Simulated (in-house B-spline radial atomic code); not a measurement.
# No²³⁺: starting-point dependence of G0W0 and RPA

Question: which mean-field start gives which removal energy for No²³⁺, before and after G0W0?

Program: an in-house B-spline radial atomic code, version 1. Level of theory: RPA, second order, AC-SOSEX and G0W0 (contour deformation) on a scalar-relativistic mean field, all electrons; no spin-orbit coupling, Breit or QED terms, no two-electron picture change. These are calculated values, not measurements, unless marked.

## 1. What is computed

* element: nobelium (Z = 102)
* charge: +23
* electrons: 79
* configuration: [Xe] 4f14 5d10 6s1
* next ion, run as well: [Xe] 4f14 5d10
* Hamiltonian: scalar-relativistic (spin-free one-electron X2C), finite nucleus
* starts: Hartree-Fock, PBE, BLYP, exchange-only LDA, LDA (VWN5)

Outer shells as boxes (Hund's rule):

No23+
```
[Xe] core
4f [↑↓][↑↓][↑↓][↑↓][↑↓][↑↓][↑↓]
5d [↑↓][↑↓][↑↓][↑↓][↑↓]
6s [↑ ]
```

## 2. The run with the Hartree-Fock start

Input settings:

```ini
Z = 102
electrons = 79.0
configuration = [Xe] 4f14 5d10 6s1
hamiltonian = x2c
method = hf
lmax = 9
rms_radius = 5.8989240695087215
spin_polarised = True
box_radius = 3.69
intervals = 62
```

Run with:

```console
> python run_gw.py task.json out
```

task.json lists these runs, among others, and the program works through them in turn.

Results of the run (chosen fields of its result record, rounded):

```text
{
  "status": "converged",
  "energies [hartree]": {
    "mean_field": -36407.88754,
    "exx_total": -36407.88754,
    "exchange": -561.0007088,
    "rpa": -7.3946989,
    "rpa_summed": -7.1722792,
    "direct_second_order": -7.9883687,
    "second_order_exchange": 2.0081841,
    "sosex": 1.9430614
  },
  "rpa_by_multipole [hartree]": [-1.42969, -2.4378, -1.21589, -0.852371, -0.511891, -0.342533, -0.200962, -0.108593, -0.047392, -0.01823, -0.00557852, -0.00121281, -0.000131959],
  "polarisability [bohr^3: independent particles, RPA]": [0.499949, 0.337889],
  "gap [hartree]": 1.385921,
  "levels [hartree]": [
    {"name": "6s up", "occ": 1, "e": -19.14926, "sx": -1.666778, "vxc": -1.666778, "sc": -0.116251, "z": 0.9907606, "qp": -19.26744, "tail": -0.001927155},
    {"name": "5d down", "occ": 1, "e": -25.10521, "sx": -3.142668, "vxc": -3.142668, "sc": -0.02689823, "z": 0.9880791, "qp": -25.13705, "tail": -0.004944221},
    {"name": "5d up", "occ": 1, "e": -25.13896, "sx": -3.169404, "vxc": -3.169404, "sc": -0.0320907, "z": 0.8908323, "qp": -25.1755, "tail": -0.004448976},
    {"name": "6s down", "occ": 0, "e": -18.22152, "sx": -0.7209416, "vxc": -0.7209416, "sc": -0.1381192, "z": 0.9891247, "qp": -18.36153, "tail": -0.001895723}
  ],
  "ion_energies [hartree]": {
    "mean_field": -36388.74989,
    "exx_total": -36388.74989,
    "exchange": -560.0597331,
    "rpa": -7.2776315,
    "rpa_summed": -7.056718,
    "direct_second_order": -7.8329868,
    "second_order_exchange": 1.9788171,
    "sosex": 1.9178576
  }
}
```

Run time: 11 s. Hardware: 1 thread, shared host.

In the record, exx_total is the Hartree-Fock functional on the start's orbitals, rpa_summed the RPA energy up to lmax and rpa the same with the tail beyond it, gap the smallest same-spin excitation energy of the start. For a level, e is the start's value, sx and sc the exchange and correlation self-energies, vxc the start's own term, z the quasi-particle weight, and qp = e + sx − vxc + sc + tail. Deeper levels of weight under 0.85 meet poles of the self-energy and are not shown.

G0W0 moves 6s↑ down by 3.22 eV, to -524.29 eV.

The largest part of the RPA energy comes from multipole 1 (34 % of the sum).

## 3. The run with the PBE start

Changes to the settings of step 2:

```diff
@@ -4,3 +4,3 @@
 hamiltonian = x2c
-method = hf
+method = pbe,pbe
 lmax = 9
```

Result record:

```text
{
  "status": "converged",
  "energies [hartree]": {
    "mean_field": -36417.94803,
    "exx_total": -36407.81519,
    "exchange": -560.9024931,
    "rpa": -7.7224914,
    "rpa_summed": -7.4968474,
    "direct_second_order": -8.4249684,
    "second_order_exchange": 2.1014776,
    "sosex": 2.0237337
  },
  "rpa_by_multipole [hartree]": [-1.49774, -2.56421, -1.26956, -0.890124, -0.530231, -0.354129, -0.206206, -0.110912, -0.04822, -0.0185099, -0.00565217, -0.00122701, -0.000132886],
  "polarisability [bohr^3: independent particles, RPA]": [0.613202, 0.386967],
  "gap [hartree]": 0.4619475,
  "levels [hartree]": [
    {"name": "6s up", "occ": 1, "e": -18.91514, "sx": -1.686445, "vxc": -1.452052, "sc": -0.1300397, "z": 0.9854018, "qp": -19.28155, "tail": -0.001982974},
    {"name": "5d down", "occ": 1, "e": -24.44586, "sx": -3.155276, "vxc": -2.503451, "sc": -0.02091872, "z": 0.9846352, "qp": -25.12364, "tail": -0.005033176},
    {"name": "5d up", "occ": 1, "e": -24.4733, "sx": -3.18573, "vxc": -2.52585, "sc": -0.01959632, "z": 0.9803682, "qp": -25.15778, "tail": -0.005003286},
    {"name": "6s down", "occ": 0, "e": -18.8443, "sx": -0.7539359, "vxc": -1.382051, "sc": -0.1670065, "z": 0.9582174, "qp": -18.38513, "tail": -0.00193912}
  ],
  "ion_energies [hartree]": {
    "mean_field": -36398.61562,
    "exx_total": -36388.67628,
    "exchange": -559.9478755,
    "rpa": -7.5894249,
    "rpa_summed": -7.3653607,
    "direct_second_order": -8.2397935,
    "second_order_exchange": 2.0636015,
    "sosex": 1.992364
  }
}
```

It took 9.9 s on 1 thread, shared host.

Highest level 6s↑: -514.71 eV in the start, -524.68 eV after G0W0, weight 0.99.

## 4. The run with the BLYP start

Changes to the settings of step 3:

```diff
@@ -4,3 +4,3 @@
 hamiltonian = x2c
-method = pbe,pbe
+method = b88,lyp
 lmax = 9
```

Result record:

```text
{
  "status": "converged",
  "energies [hartree]": {
    "mean_field": -36419.63664,
    "exx_total": -36407.81075,
    "exchange": -560.9052974,
    "rpa": -7.7231172,
    "rpa_summed": -7.4975195,
    "direct_second_order": -8.4258979,
    "second_order_exchange": 2.1014023,
    "sosex": 2.0236689
  },
  "rpa_by_multipole [hartree]": [-1.49873, -2.56433, -1.26958, -0.889891, -0.530162, -0.354051, -0.206161, -0.110885, -0.0482101, -0.0185056, -0.005651, -0.00122667, -0.000132863],
  "polarisability [bohr^3: independent particles, RPA]": [0.614974, 0.388094],
  "gap [hartree]": 0.4850729,
  "levels [hartree]": [
    {"name": "6s up", "occ": 1, "e": -18.92575, "sx": -1.684283, "vxc": -1.458575, "sc": -0.1298688, "z": 0.9855561, "qp": -19.28331, "tail": -0.001980474},
    {"name": "5d down", "occ": 1, "e": -24.42872, "sx": -3.154224, "vxc": -2.48263, "sc": -0.02054288, "z": 0.9845987, "qp": -25.12589, "tail": -0.005028533},
    {"name": "5d up", "occ": 1, "e": -24.45531, "sx": -3.184386, "vxc": -2.504036, "sc": -0.01916251, "z": 0.9805097, "qp": -25.15982, "tail": -0.004999048},
    {"name": "6s down", "occ": 0, "e": -18.85392, "sx": -0.7512747, "vxc": -1.385694, "sc": -0.1656839, "z": 0.9622199, "qp": -18.38713, "tail": -0.001941086}
  ],
  "ion_energies [hartree]": {
    "mean_field": -36400.29023,
    "exx_total": -36388.67115,
    "exchange": -559.9488386,
    "rpa": -7.5903404,
    "rpa_summed": -7.3663262,
    "direct_second_order": -8.2411123,
    "second_order_exchange": 2.0637183,
    "sosex": 1.992447
  }
}
```

Wall time 9.5 s (1 thread, shared host).

G0W0 moves 6s↑ down by 9.73 eV, to -524.73 eV.

## 5. The run with the exchange-only LDA start

Changes to the settings of step 4:

```diff
@@ -4,3 +4,3 @@
 hamiltonian = x2c
-method = b88,lyp
+method = lda,
 lmax = 9
```

Result record:

```text
{
  "status": "converged",
  "energies [hartree]": {
    "mean_field": -36387.18607,
    "exx_total": -36407.80287,
    "exchange": -560.6173708,
    "rpa": -7.7256715,
    "rpa_summed": -7.5001373,
    "direct_second_order": -8.4298915,
    "second_order_exchange": 2.1016113,
    "sosex": 2.0237592
  },
  "rpa_by_multipole [hartree]": [-1.50103, -2.56477, -1.26974, -0.889819, -0.530131, -0.353974, -0.206113, -0.110852, -0.0481974, -0.0185009, -0.00564894, -0.00122612, -0.000132786],
  "polarisability [bohr^3: independent particles, RPA]": [0.615052, 0.387832],
  "gap [hartree]": 0.4977807,
  "levels [hartree]": [
    {"name": "6s up", "occ": 1, "e": -18.87937, "sx": -1.68667, "vxc": -1.410169, "sc": -0.1291836, "z": 0.9859566, "qp": -19.28704, "tail": -0.001984491},
    {"name": "5d down", "occ": 1, "e": -24.35479, "sx": -3.154269, "vxc": -2.401138, "sc": -0.01934996, "z": 0.9845265, "qp": -25.13229, "tail": -0.005023242},
    {"name": "5d up", "occ": 1, "e": -24.38501, "sx": -3.183355, "vxc": -2.425398, "sc": -0.0178867, "z": 0.9809092, "qp": -25.16585, "tail": -0.004994785},
    {"name": "6s down", "occ": 0, "e": -18.78211, "sx": -0.7583675, "vxc": -1.319495, "sc": -0.1639086, "z": 0.9684644, "qp": -18.38686, "tail": -0.00197033}
  ],
  "ion_energies [hartree]": {
    "mean_field": -36367.89571,
    "exx_total": -36388.66326,
    "exchange": -559.6612884,
    "rpa": -7.5929346,
    "rpa_summed": -7.3689832,
    "direct_second_order": -8.245091,
    "second_order_exchange": 2.0639749,
    "sosex": 1.9925787
  }
}
```

Run time: 9.6 s. Hardware: 1 thread, shared host.

Highest level 6s↑: -513.73 eV in the start, -524.83 eV after G0W0, weight 0.99.

## 6. The run with the LDA (VWN5) start

Changes to the settings of step 5:

```diff
@@ -4,3 +4,3 @@
 hamiltonian = x2c
-method = lda,
+method = lda,vwn
 lmax = 9
```

Result record:

```text
{
  "status": "converged",
  "energies [hartree]": {
    "mean_field": -36396.66145,
    "exx_total": -36407.80326,
    "exchange": -560.6625347,
    "rpa": -7.7262385,
    "rpa_summed": -7.5006648,
    "direct_second_order": -8.4304949,
    "second_order_exchange": 2.1018256,
    "sosex": 2.023946
  },
  "rpa_by_multipole [hartree]": [-1.5008, -2.56499, -1.26983, -0.890049, -0.530212, -0.35404, -0.206152, -0.110873, -0.048206, -0.0185045, -0.00564982, -0.00122634, -0.000132798],
  "polarisability [bohr^3: independent particles, RPA]": [0.612866, 0.386389],
  "gap [hartree]": 0.4804172,
  "levels [hartree]": [
    {"name": "6s up", "occ": 1, "e": -18.94662, "sx": -1.689767, "vxc": -1.483834, "sc": -0.1305007, "z": 0.9853488, "qp": -19.28504, "tail": -0.001989167},
    {"name": "5d down", "occ": 1, "e": -24.44902, "sx": -3.155301, "vxc": -2.502789, "sc": -0.02099186, "z": 0.9846285, "qp": -25.12755, "tail": -0.005027636},
    {"name": "5d up", "occ": 1, "e": -24.475, "sx": -3.186008, "vxc": -2.523926, "sc": -0.01972058, "z": 0.9801413, "qp": -25.1618, "tail": -0.004996579},
    {"name": "6s down", "occ": 0, "e": -18.86948, "sx": -0.7587499, "vxc": -1.410711, "sc": -0.1676448, "z": 0.9586812, "qp": -18.38711, "tail": -0.001951462}
  ],
  "ion_energies [hartree]": {
    "mean_field": -36377.30134,
    "exx_total": -36388.6642,
    "exchange": -559.7066332,
    "rpa": -7.5931945,
    "rpa_summed": -7.3692032,
    "direct_second_order": -8.2452814,
    "second_order_exchange": 2.0640252,
    "sosex": 1.9926383
  }
}
```

Run time: 9.6 s. Hardware: 1 thread, shared host.

G0W0 moves 6s↑ down by 9.21 eV, to -524.77 eV.

## 7. Comparison

| start | level | mean field (eV) | G0W0 (eV) | weight | RPA (hartree) | RPA+SOSEX (hartree) | α, direct RPA (bohr³) | time | miss (eV) |
| --- | --- | --- | --- | --- | --- | --- | --- | --- | --- |
| Hartree-Fock | 6s↑ | -521.08 | -524.29 | 0.991 | -7.39470 | -5.45164 | 0.3379 | 11 s | +4.29 |
| PBE | 6s↑ | -514.71 | -524.68 | 0.985 | -7.72249 | -5.69876 | 0.3870 | 9.9 s | +4.68 |
| BLYP | 6s↑ | -515.00 | -524.73 | 0.986 | -7.72312 | -5.69945 | 0.3881 | 9.5 s | +4.73 |
| exchange-only LDA | 6s↑ | -513.73 | -524.83 | 0.986 | -7.72567 | -5.70191 | 0.3878 | 9.6 s | +4.83 |
| LDA (VWN5) | 6s↑ | -515.56 | -524.77 | 0.985 | -7.72624 | -5.70229 | 0.3864 | 9.6 s | +4.77 |

The miss is the G0W0 removal energy (the level with its sign changed) less the tabulated theoretical ionisation energy, 520.00 ± 4 eV. Times are single runs on a shared host.

Energy to remove one electron as a difference of total energies (eV), each species on its own start:

| start | mean field | HF functional | RPA | RPA+SOSEX | second order |
| --- | --- | --- | --- | --- | --- |
| Hartree-Fock | 520.8 | 520.8 | 523.9 | 523.3 | 524.2 |
| PBE | 526.1 | 520.8 | 524.4 | 523.6 | 524.8 |
| BLYP | 526.4 | 520.8 | 524.4 | 523.6 | 524.8 |
| exchange-only LDA | 524.9 | 520.8 | 524.4 | 523.6 | 524.8 |
| LDA (VWN5) | 526.8 | 520.8 | 524.4 | 523.6 | 524.8 |

## 8. Outcome

| quantity | value |
| --- | --- |
| highest level, mean field (range over the runs) | -521.08 to -513.73 eV |
| highest level, G0W0 (range over the runs) | -524.83 to -524.29 eV |
| RPA correlation energy | -7.726 to -7.395 hartree |
| RPA+SOSEX | -5.7023 to -5.4516 hartree |
| tabulated theoretical ionisation energy (6s shell) | 520.00 ± 4 eV (NIST Atomic Spectra Database, ionization energies) |
| G0W0 removal energy less that value | +4.29 to +4.83 eV |

What this shows: Across the starts the mean-field level varies by 7.34 eV and the G0W0 level by 0.53 eV (7.3 % as much). On the semilocal starts the correction is downwards, 9.2 to 11 eV, since their self-interaction lifts occupied levels. The RPA energy is largest in size on LDA (VWN5) and smallest on Hartree-Fock, 4.3 % apart. The tabulated theoretical ionisation energy is 520.00 ± 4 eV. G0W0 is off by about +4.73 eV (+0.91 %) in every run shown, whatever the start. The tabulated value's own uncertainty covers most of the miss, so the miss is not established. Read as a removal energy, the bare PBE level is off by -5.29 eV (-1.0 %) and the nearest bare level, Hartree-Fock's, by +1.08 eV. As differences of total energies the mean miss over the starts is 5.0 eV for mean field, 4.3 eV for RPA, 3.5 eV for RPA+SOSEX. The reference's uncertainty exceeds the spread between them.
